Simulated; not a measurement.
# Cd5Te2Se3: a trial structure relaxed, part 2 of 2

Where does this trial cell of Cd5Te2Se3 go when cell and atoms are let free?

DFT PBE, scalar-relativistic, plane waves, PAW. The steps go on from the part before.

## 4. Final relaxation

The end of the coarse run is made exact in the group found at a tolerance of 0.06 Å and reduced to its primitive cell.

File input.yaml:

```yaml
crystal:
  lattice:
    - [-2.2530102044, 2.2530102044, 15.8504617729]
    - [2.2530102044, -2.2530102044, 15.8504617729]
    - [2.2530102044, 2.2530102044, -15.8504617729]
  atoms:
    - { symbol: Cd, position: [0.7968226644, 0.7968226644, 0.0] }
    - { symbol: Cd, position: [0.3911396363, 0.3911396363, 0.0] }
    - { symbol: Cd, position: [0.0, 0.0, 0.0] }
    - { symbol: Cd, position: [0.6088603637, 0.6088603637, 0.0] }
    - { symbol: Cd, position: [0.2031773356, 0.2031773356, 0.0] }
    - { symbol: Te, position: [0.9455836499, 0.4455836499, 0.5] }
    - { symbol: Te, position: [0.5544163501, 0.0544163501, 0.5] }
    - { symbol: Se, position: [0.3438645474, 0.8438645474, 0.5] }
    - { symbol: Se, position: [0.1561354526, 0.6561354526, 0.5] }
    - { symbol: Se, position: [0.75, 0.25, 0.5] }
basis:
  ecutwfc: 420
kpoints:
  mp_grid: { grid: [12, 12, 12] }
hamiltonian:
  xc: pbe
scf:
  occupations: { method: gaussian, width: 0.02 }
output:
  forces: true
  stress: true
  eigenvalues: true
relax:
  adjacent_minimum: "off"
  f_tol: 0.01
  max_steps: 80
  cell: { stress_tol: 0.05 }
```

Launch:

```console
> dft run input.yaml --threads 4 --pin off --max-ram 8192MiB --backend cpu --events-out ev --progress --plain --runs-dir out
```

The program printed:

```text
Warning: RAYON_NUM_THREADS=4 ignored (pool sized by the plan → 4); use --threads N
basis.fft_grid_basis auto: the FFT boxes are laid along the combinations [[1, 0, 1], [0, 1, 1], [0, 0, 1]] of the cell's own vectors, 4.506, 4.506 and 16.168 Å long. The dense box has 32×32×120 points. Along the cell's own vectors, as sized, it would have 120×120×120, 14.06 times as many. Of the 8 symmetry operations that the crystal satisfies within crystal.symmetry.tolerance (time reversal apart; of a slab, those that keep its plane) the dense box along the cell's own vectors carries 8, and the one as laid loses 6 of those. basis.fft_grid_basis: typed keeps the cell's own vectors: state it where this run's energies or levels are differenced outside the engine with another run's, or held beside a run that keeps those vectors.
Engine: dft, aarch64-unknown-linux-gnu
Pseudopotentials: kind: paw
Pseudopotential: Cd, paw, valence charge 20, recommended cutoff 420 eV (normal), Cd.paw
Pseudopotential: Te, paw, valence charge 16, recommended cutoff 420 eV (normal), Te.paw
Pseudopotential: Se, paw, valence charge 16, recommended cutoff 420 eV (normal), Se.paw
Functional definition: PBE
  parameter kappa = 0.804
  parameter beta = 0.06672455060314922
  exchange = pbe_x(kappa = kappa, mu = beta*pi^2/3)
  correlation = pbe_c(beta = beta)
Crystal: 10 atoms, lattice volume = 321.831 Å³
Basis set: ecut = 420 eV, 6349 PW (Γ), FFT grids on a1+a3, a2+a3, a3, exchange–correlation on 64×64×240 points (8 copies of the dense FFT grid, shifted against one another)
Bands: 108, of which v1, the nominal top of the filled ones, is band 90 counted from 1 (89 counted from 0)
Symmetry: 8 space group operations
Space group: I-4m2 (ITA 119), of the structure as read, at distance tolerance 6.9e-5 Å
k-points: 163 of 1728 (time reversal used)
Non-local potential: Cd, projectors of the file, l = 0: 3, l = 1: 2, l = 2: 2, l = 3: 1
Non-local potential: Te, projectors of the file, l = 0: 2, l = 1: 2, l = 2: 2, l = 3: 2
Non-local potential: Se, projectors of the file, l = 0: 2, l = 1: 2, l = 2: 3, l = 3: 1
PAW form: soft (Blöchl's): semilocal exchange-correlation on the pseudo side does not see the compensation charge
PAW one-centre angular grid: Cd, 590 points (default); XC on 64 Gauss nodes
PAW one-centre angular grid: Te, 590 points (default); XC on 64 Gauss nodes
PAW one-centre angular grid: Se, 590 points (default); XC on 64 Gauss nodes
Initial density: superposition of atomic densities (neutral atoms: chi_scale 0, normalization atom), corrected by the library's trained network
Initial wavefunctions: pseudopotential atomic-orbital guess
Functional: x = pbe(κ = 0.804, μ = 0.2195149727645171), c = pbe(β = 0.06672455060314922)
SCF iter   1: F=—  HF=-71644.968903 eV  |F-HF|=—  |Δ(HF+E_count)|=         —  Δρ=1.34e-3  dr2=2.13e-2  ethr=1.77e-3  ⟨swp⟩=6.2  Hψ=63303  notcnv=0  defer=285
preconditioner: auto → Resta (q_TF=auto, 2.476 Å⁻¹)  ε∞=4.0  [insulator: Δε(μ)=0.385 eV  Ē_g=11.329 eV  σ=0.020 eV  W_gap=1.00  n_scr=80 (ndim 8)  ℏωp=19.6 eV  f_vac=0.212  D(μ)=0.00/eV (n_scr^D=0)  ε∞_Penn≈4.0]
SCF iter   2: F=—  HF=-71644.967444 eV  |F-HF|=—  |Δ(HF+E_count)|=   1.46e-3  Δρ=6.75e-4  dr2=3.41e-3  ethr=1.18e-5  ⟨swp⟩=2.0  Hψ=28661  notcnv=0  defer=1943
SCF iter   3: F=—  HF=-71644.967277 eV  |F-HF|=—  |Δ(HF+E_count)|=   1.66e-4  Δρ=2.32e-4  dr2=3.81e-4  ethr=1.89e-6  ⟨swp⟩=2.0  Hψ=23279  notcnv=0  defer=1943
SCF iter   4: F=—  HF=-71644.967492 eV  |F-HF|=—  |Δ(HF+E_count)|=   2.15e-4  Δρ=1.03e-4  dr2=6.35e-5  ethr=2.12e-7  ⟨swp⟩=2.0  Hψ=23051  notcnv=0  defer=1943
SCF iter   5: F=—  HF=-71644.967587 eV  |F-HF|=—  |Δ(HF+E_count)|=   9.45e-5  Δρ=4.20e-5  dr2=7.37e-6  ethr=3.53e-8  ⟨swp⟩=2.0  Hψ=22765  notcnv=0  defer=1943
SCF iter   6: F=—  HF=-71644.967599 eV  |F-HF|=—  |Δ(HF+E_count)|=   1.24e-5  Δρ=1.51e-5  dr2=8.08e-7  ethr=4.09e-9  ⟨swp⟩=2.0  Hψ=30331  notcnv=0  defer=1943
SCF iter   7: F=—  HF=-71644.967600 eV  |F-HF|=—  |Δ(HF+E_count)|=   1.15e-6  Δρ=5.09e-6  dr2=1.07e-7  ethr=4.49e-10  ⟨swp⟩=2.0  Hψ=29516  notcnv=0  defer=1943
SCF iter   8: F=-71644.967601 eV  HF=-71644.967601 eV  |F-HF|=1.70e-8  |Δ(HF+E_count)|=   1.56e-7  Δρ=1.28e-6  dr2=8.64e-9  ethr=5.56e-11  ⟨swp⟩=10.2  Hψ=81764  notcnv=0
SCF 1 converged in 8 iterations: F = -71644.967601 eV  dr2 = 8.64e-9
relax step   1: F+E_penalty+E_count = -71644.96760053 eV  Δ(F+E_penalty+E_count) = +0.000e0 eV  max|allowed force component| = 6.140e-3 eV/Å  Δτ_max = 0.0000 Å  P = +0.048 GPa  Ω = 321.831 Å³  (8 SCF iters, dr2 threshold 1.00e-7 eV, accepted)
Crystal: 10 atoms, lattice volume = 322.448 Å³
Initial density: handed on by an earlier stage of this run
Initial wavefunctions: those handed on with the density
iter 1 solved again at ethr=1.68e-7 eV; its pass at ethr=3.10e-3 eV (dr2=3.03e-4 eV) is discarded
SCF iter   1: F=—  HF=-71644.967558 eV  |F-HF|=—  |Δ(HF+E_count)|=         —  Δρ=1.86e-4  dr2=2.77e-4  ethr=1.68e-7  ⟨swp⟩=2.4  Hψ=71794  notcnv=0
preconditioner: auto → Resta (q_TF=auto, 2.476 Å⁻¹)  ε∞=4.0  [insulator: Δε(μ)=0.362 eV  Ē_g=11.313 eV  σ=0.020 eV  W_gap=1.00  n_scr=80 (ndim 8)  ℏωp=19.6 eV  f_vac=0.210  D(μ)=0.00/eV (n_scr^D=0)  ε∞_Penn≈4.0]
SCF iter   2: F=—  HF=-71644.967552 eV  |F-HF|=—  |Δ(HF+E_count)|=   6.31e-6  Δρ=8.07e-5  dr2=1.83e-5  ethr=1.54e-7  ⟨swp⟩=1.9  Hψ=19498  notcnv=0
SCF iter   3: F=—  HF=-71644.967442 eV  |F-HF|=—  |Δ(HF+E_count)|=   1.10e-4  Δρ=2.91e-5  dr2=2.28e-6  ethr=1.02e-8  ⟨swp⟩=2.1  Hψ=26778  notcnv=0
SCF iter   4: F=—  HF=-71644.967505 eV  |F-HF|=—  |Δ(HF+E_count)|=   6.27e-5  Δρ=7.23e-6  dr2=3.45e-7  ethr=1.27e-9  ⟨swp⟩=2.0  Hψ=28090  notcnv=0
SCF iter   5: F=—  HF=-71644.967505 eV  |F-HF|=—  |Δ(HF+E_count)|=   8.03e-8  Δρ=2.88e-6  dr2=3.94e-8  ethr=1.92e-10  ⟨swp⟩=2.0  Hψ=28998  notcnv=0
SCF iter   6: F=—  HF=-71644.967505 eV  |F-HF|=—  |Δ(HF+E_count)|=   4.44e-8  Δρ=1.29e-6  dr2=7.63e-9  ethr=4.08e-12  ⟨swp⟩=5.6  Hψ=61440  notcnv=0
SCF iter   7: F=-71644.967505 eV  HF=-71644.967505 eV  |F-HF|=5.38e-10  |Δ(HF+E_count)|=   1.50e-8  Δρ=4.55e-7  dr2=7.32e-10  ethr=4.08e-12  ⟨swp⟩=4.0  Hψ=54138  notcnv=0
SCF 2 converged in 7 iterations: F = -71644.967505 eV  dr2 = 7.32e-10
relax step   2: F+E_penalty+E_count = -71644.96750467 eV  Δ(F+E_penalty+E_count) = +9.586e-5 eV  max|allowed force component| = 8.820e-3 eV/Å  Δτ_max = 0.0036 Å  P = -0.031 GPa  Ω = 322.448 Å³  energy of the carried Pulay correction = -1.299e-4 eV  (7 SCF iters, dr2 threshold 7.35e-9 eV, accepted)
Initial wavefunctions: pseudopotential atomic-orbital guess (no wavefunctions were taken with the density)
iter 1 solved again at ethr=1.09e-7 eV; its pass at ethr=3.10e-3 eV (dr2=1.95e-4 eV) is discarded
SCF iter   1: F=—  HF=-71644.965845 eV  |F-HF|=—  |Δ(HF+E_count)|=         —  Δρ=1.06e-4  dr2=8.02e-7  ethr=1.09e-7  ⟨swp⟩=4.0  Hψ=114260  notcnv=0
preconditioner: auto → Resta (q_TF=auto, 2.476 Å⁻¹)  ε∞=4.0  [insulator: Δε(μ)=0.367 eV  Ē_g=11.313 eV  σ=0.020 eV  W_gap=1.00  n_scr=80 (ndim 8)  ℏωp=19.6 eV  f_vac=0.210  D(μ)=0.00/eV (n_scr^D=0)  ε∞_Penn≈4.0]
SCF iter   2: F=—  HF=-71644.967178 eV  |F-HF|=—  |Δ(HF+E_count)|=   1.33e-3  Δρ=5.35e-5  dr2=1.93e-7  ethr=4.46e-10  ⟨swp⟩=2.5  Hψ=30532  notcnv=0
SCF iter   3: F=—  HF=-71644.967628 eV  |F-HF|=—  |Δ(HF+E_count)|=   4.50e-4  Δρ=3.13e-6  dr2=3.31e-9  ethr=1.07e-10  ⟨swp⟩=2.0  Hψ=24930  notcnv=0
SCF iter   4: F=—  HF=-71644.967629 eV  |F-HF|=—  |Δ(HF+E_count)|=   1.41e-6  Δρ=3.87e-7  dr2=4.67e-10  ethr=1.84e-12  ⟨swp⟩=2.0  Hψ=31416  notcnv=0
SCF iter   5: F=—  HF=-71644.967629 eV  |F-HF|=—  |Δ(HF+E_count)|=   1.04e-8  Δρ=1.53e-7  dr2=1.66e-10  ethr=1.00e-12  ⟨swp⟩=5.1  Hψ=60711  notcnv=0
SCF iter   6: F=-71644.967629 eV  HF=-71644.967629 eV  |F-HF|=5.82e-11  |Δ(HF+E_count)|=  7.42e-10  Δρ=6.87e-8  dr2=3.97e-11  ethr=1.00e-12  ⟨swp⟩=4.0  Hψ=51192  notcnv=0
SCF 3 converged in 6 iterations: F = -71644.967629 eV  dr2 = 3.97e-11
relax step   3: F+E_penalty+E_count = -71644.96762914 eV  Δ(F+E_penalty+E_count) = -1.245e-4 eV  max|allowed force component| = 8.820e-3 eV/Å  Δτ_max = 0.0000 Å  P = -0.032 GPa  Ω = 322.448 Å³  stress off target by 3.89e-2 GPa  SCF on the basis re-selected at this cell (its energy is not comparable with the rows above)  (6 SCF iters)
basis re-selected at this cell: Δ(F+E_penalty+E_count) = -1.245e-4 eV, ΔP = -0.000 GPa vs the last step (what re-selecting the basis moved, of the pressure what is left beyond the Pulay correction that the steps carried, after the strain that the cell walked since its last selection, with what the two solves' SCF thresholds leave and, on support functions, any second-order correction that the steps lacked; it is no measure of the basis error at this ecutwfc). This SCF's stress stands 3.89e-2 GPa from its target on what of the cell is left free (relax.cell.stress_tol is 5.00e-2 GPa) and its largest allowed force component is 8.82e-3 eV/Å (relax.f_tol is 1.00e-2 eV/Å): within both
SCF converged after 6 iterations
Free energy (F): -71644.967629 eV
Harris-Foulkes:  -71644.967629 eV  (|F-HF|=5.82e-11)
Internal energy: -71644.967629 eV  (E = F + TS)
E sigma→0 (E₀):  -71644.967629 eV
Fermi energy:    6.984221 eV
--- Per-component energies (eV) ---
  E_band       = -4368.945147
  E_kinetic    = 3237.155365
  E_local      = -31155.731407  (includes V_loc(G=0)·N_el)
  E_nonlocal   = -2239.708492
  E_hartree    = 15101.968801
  E_xc         = -1442.333081
  E_vxc        = -1607.405536  (∫ρ·V_xc dr)
  E_paw        = -35476.972589  (= ΣΔE_a)
  E_vpaw       = -2807.191131  (= ΣTr[D̂ρ^β])
  E_aug_tail   = -0.002133  (compensation charges beyond the density's cutoff)
  E_ewald      = -19669.344092
  E_smearing   = -0.000000  (= −TS)
  E_closure    = 0.000000  (closes the sum)
  Σ components = -71644.967629   (vs F -71644.967629, Δ=0.00e0)
--- Forces (eV/Å), atoms counted from 1 ---
  atom   1  Cd     0.00000000     0.00000000    -0.00516721
  atom   2  Cd     0.00000000     0.00000000     0.00604775
  atom   3  Cd    -0.00000000     0.00000000     0.00000000
  atom   4  Cd    -0.00000000    -0.00000000    -0.00604775
  atom   5  Cd    -0.00000000     0.00000000     0.00516721
  atom   6  Te     0.00000000     0.00000000     0.00881977
  atom   7  Te    -0.00000000     0.00000000    -0.00881977
  atom   8  Se     0.00000000     0.00000000    -0.00337791
  atom   9  Se    -0.00000000     0.00000000     0.00337791
  atom  10  Se     0.00000000     0.00000000    -0.00000000
  max |Σ_I F_I| component: 6.94e-18 eV/Å
--- Stress (GPa, compression-positive) ---
       -0.027919       0.000000       0.000000
        0.000000      -0.027919       0.000000
        0.000000       0.000000      -0.038892
  P = ⅓ Tr σ = -0.0316 GPa (-0.316 kbar)
--- Band table (eV; the first three rows and the last of 163) ---
  k-point 0: bands = ["-95.1011", "-95.0593", "-95.0593", "-95.0071", "-95.0071", "-56.1685", "-56.1685", "-56.1531", "-56.1378", "-56.1378", "-56.1243", "-56.1243", "-56.1115", "-56.1115", "-56.0861", "-56.0860", "-56.0699", "-56.0699", "-56.0698", "-56.0698", "-40.0334", "-40.0334", "-40.0306", "-40.0306", "-40.0219", "-40.0219", "-40.0203", "-40.0203", "-40.0161", "-40.0149", "-40.0149", "-40.0132", "-40.0056", "-40.0056", "-39.9999", "-28.9999", "-28.9999", "-28.9979", "-28.9979", "-28.9978", "-28.9977", "-28.9821", "-28.9819", "-28.9755", "-28.9754", "-5.6431", "-5.4937", "-5.3382", "-3.9129", "-3.6850", "-1.2188", "-1.2188", "-1.2151", "-1.1654", "-1.1654", "-1.1593", "-1.1593", "-1.1083", "-1.1080", "-1.0740", "-1.0740", "-1.0599", "-1.0577", "-1.0316", "-1.0316", "-0.9956", "-0.9798", "-0.9523", "-0.9423", "-0.9413", "-0.9095", "-0.8969", "-0.8688", "-0.6986", "-0.6638", "2.9351", "3.2126", "4.6094", "4.7015", "4.8849", "4.8849", "5.2347", "5.2347", "5.9698", "5.9698", "6.0405", "6.0405", "6.6602", "6.8004", "6.8004", "7.1672", "9.2791", "9.3682", "9.7999", "9.8337", "10.0499", "10.0507", "10.7898", "10.8877", "12.0049", "12.0049", "12.1202", "13.2253", "13.2253", "13.2513", "13.2513", "14.1380", "14.2834"]
  k-point 1: bands = ["-95.1011", "-95.0593", "-95.0593", "-95.0071", "-95.0071", "-56.1685", "-56.1685", "-56.1531", "-56.1378", "-56.1378", "-56.1243", "-56.1243", "-56.1115", "-56.1115", "-56.0861", "-56.0860", "-56.0699", "-56.0699", "-56.0698", "-56.0698", "-40.0334", "-40.0334", "-40.0306", "-40.0306", "-40.0220", "-40.0220", "-40.0203", "-40.0203", "-40.0161", "-40.0149", "-40.0149", "-40.0132", "-40.0056", "-40.0056", "-39.9999", "-29.0000", "-28.9999", "-28.9979", "-28.9979", "-28.9977", "-28.9977", "-28.9820", "-28.9819", "-28.9755", "-28.9754", "-5.6200", "-5.4802", "-5.3353", "-3.8871", "-3.6753", "-1.2081", "-1.2068", "-1.2008", "-1.1696", "-1.1690", "-1.1613", "-1.1584", "-1.0897", "-1.0857", "-1.0707", "-1.0641", "-1.0634", "-1.0478", "-1.0375", "-1.0162", "-0.9918", "-0.9815", "-0.9484", "-0.9440", "-0.9394", "-0.9083", "-0.8964", "-0.8725", "-0.6686", "-0.6389", "2.9272", "3.1767", "4.3287", "4.4222", "4.7912", "4.8732", "5.1234", "5.2677", "5.8058", "5.8154", "5.9017", "6.1373", "6.3063", "6.5190", "6.6344", "7.9667", "9.3034", "9.4087", "10.0790", "10.1016", "10.2862", "10.3425", "11.0925", "11.1735", "11.6798", "12.1689", "12.3030", "12.9696", "13.0509", "13.1134", "13.1468", "13.9643", "14.0930"]
  k-point 2: bands = ["-95.1011", "-95.0593", "-95.0593", "-95.0071", "-95.0071", "-56.1685", "-56.1685", "-56.1531", "-56.1378", "-56.1378", "-56.1243", "-56.1243", "-56.1115", "-56.1115", "-56.0861", "-56.0860", "-56.0699", "-56.0699", "-56.0698", "-56.0698", "-40.0334", "-40.0334", "-40.0306", "-40.0306", "-40.0220", "-40.0220", "-40.0203", "-40.0203", "-40.0161", "-40.0149", "-40.0149", "-40.0132", "-40.0056", "-40.0056", "-39.9999", "-29.0001", "-28.9999", "-28.9980", "-28.9979", "-28.9976", "-28.9976", "-28.9818", "-28.9817", "-28.9756", "-28.9755", "-5.5567", "-5.4436", "-5.3274", "-3.8168", "-3.6488", "-1.1881", "-1.1785", "-1.1654", "-1.1572", "-1.1565", "-1.1466", "-1.1436", "-1.1038", "-1.0967", "-1.0761", "-1.0670", "-1.0119", "-0.9989", "-0.9952", "-0.9879", "-0.9832", "-0.9644", "-0.9532", "-0.9499", "-0.9139", "-0.9114", "-0.8815", "-0.8786", "-0.6004", "-0.5887", "2.9100", "3.0770", "3.8499", "3.9248", "4.5677", "4.6967", "4.9429", "5.1085", "5.2539", "5.4450", "5.4917", "6.1471", "6.1750", "6.3211", "6.3231", "8.8951", "9.4424", "9.5925", "10.5613", "10.7163", "10.9022", "11.0957", "11.1691", "11.8179", "11.8647", "12.3461", "12.6364", "12.7341", "12.8530", "12.9416", "12.9639", "13.0263", "13.2315"]
  k-point 162: bands = ["-95.1011", "-95.0593", "-95.0593", "-95.0071", "-95.0071", "-56.1685", "-56.1685", "-56.1531", "-56.1378", "-56.1378", "-56.1243", "-56.1243", "-56.1115", "-56.1115", "-56.0861", "-56.0860", "-56.0699", "-56.0699", "-56.0697", "-56.0697", "-40.0334", "-40.0334", "-40.0306", "-40.0306", "-40.0219", "-40.0219", "-40.0203", "-40.0203", "-40.0161", "-40.0149", "-40.0149", "-40.0132", "-40.0056", "-40.0056", "-39.9999", "-28.9999", "-28.9999", "-28.9979", "-28.9979", "-28.9978", "-28.9977", "-28.9821", "-28.9819", "-28.9755", "-28.9754", "-5.6428", "-5.4945", "-5.3378", "-3.9129", "-3.6850", "-1.2055", "-1.2055", "-1.2014", "-1.2014", "-1.2000", "-1.1735", "-1.1177", "-1.1177", "-1.0986", "-1.0986", "-1.0661", "-1.0524", "-1.0501", "-1.0257", "-1.0257", "-0.9889", "-0.9798", "-0.9434", "-0.9402", "-0.9338", "-0.8969", "-0.8688", "-0.8666", "-0.8530", "-0.5819", "2.7840", "3.7345", "3.7913", "4.8602", "4.8602", "5.3455", "5.3455", "5.6257", "5.6824", "5.6824", "5.7810", "6.3072", "6.3072", "6.7329", "6.7329", "8.1092", "8.2786", "9.6954", "9.8362", "9.9934", "10.0444", "10.2231", "10.2775", "11.4709", "11.7854", "12.1231", "12.1231", "12.6644", "12.6644", "13.9785", "14.0347", "14.1837", "14.1837"]
--- Relaxed structure (2 steps of the walk, 2 accepted, 1 SCFs on fresh bases) ---
  F+E_penalty+E_count = -71644.96762914 eV   max|allowed force component| = 8.820e-3 eV/Å   (the final SCF, on the basis selected at the relaxed cell)
  cell:  # Å, volume = 322.4477 Å³
    - [-2.2549958177070573, 2.2549958177070573, 15.852865806929094]
    - [2.2549958177070573, -2.2549958177070573, 15.852865806929094]
    - [2.2549958177070573, 2.2549958177070573, -15.852865806929094]
  atoms:
    - { symbol: Cd, position: [0.7968647636093934, 0.7968647636093934, 1.656987244476579e-34] }
    - { symbol: Cd, position: [0.3910252616470532, 0.3910252616470532, 8.987483111968566e-35] }
    - { symbol: Cd, position: [-3.933110959865146e-21, -3.9331109598651515e-21, 4.0069932203078365e-37] }
    - { symbol: Cd, position: [0.6089747383529468, 0.6089747383529468, 6.341587797540312e-35] }
    - { symbol: Cd, position: [0.2031352363906066, 0.2031352363906066, -4.713528992857028e-35] }
    - { symbol: Te, position: [0.9454689281935431, 0.4454689281935432, 0.49999999999999994] }
    - { symbol: Te, position: [0.5545310718064568, 0.054531071806456784, 0.5] }
    - { symbol: Se, position: [0.34385571813912214, 0.8438557181391222, 0.5] }
    - { symbol: Se, position: [0.15614428186087784, 0.6561442818608778, 0.5] }
    - { symbol: Se, position: [0.7499999999999999, 0.25000000000000006, 0.49999999999999994] }
```

It took 8.7 min on 4 threads of Arm Neoverse V2, shared host; peak memory 3.6 GiB.

Relaxation path:

| step | energy from step 1 (eV/cell) | largest force component (eV/Å) | pressure (GPa) | volume (Å³) |
| --- | --- | --- | --- | --- |
| 1 | 0.0000 | 0.0061 | 0.05 | 321.83 |
| 2 | 0.0001 | 0.0088 | -0.03 | 322.45 |
| 3 | 0.0000 | 0.0088 | -0.03 | 322.45 |

Step 1 is the start. Step 3 repeats the geometry before it on a plane-wave basis chosen anew for that cell, so its energy need not be comparable with the rows above.

Lengths and angles in the start's conventional setting:

|  | before | after | change |
| --- | --- | --- | --- |
| a (Å) | 4.506 | 4.510 | +0.1 % |
| b (Å) | 4.506 | 4.510 | +0.1 % |
| c (Å) | 31.701 | 31.706 | 0.0 % |
| volume (Å³/atom) | 32.18 | 32.24 | +0.2 % |
| shortest distance (Å) | 2.698 | 2.701 | +0.1 % |
| space group (0.01 Å) | I-4m2 | I-4m2 | same |

The run keeps the 8 symmetry operations of the start, so it could not have lowered the symmetry.

## 5. Summary of results

This closing draws on all 2 parts. Changes of volume or cell count from the first structure of part 1.

| quantity | value |
| --- | --- |
| symmetry at the end (tolerance 0.02 Å) | space group I-4m2 (No. 119) |
| conventional cell | a = 4.510 Å, b = 4.510 Å, c = 31.706 Å, α = 90.00°, β = 90.00°, γ = 90.00° |
| volume | 32.24 Å³/atom |
| energy over the elements | -0.56 eV/atom |
| gap on the mesh | 0.37 eV |

In words: The space group I-4m2 (No. 119) is kept, and the volume per atom grows by 17.7 % from the first guess. A negative formation energy is needed for stability but isn't enough; other structures and compounds were not set against it here. No finished test with a distortion of lower symmetry is shown, so the end may be a saddle point. Spin-orbit coupling is left out, which matters for the bands of Te.
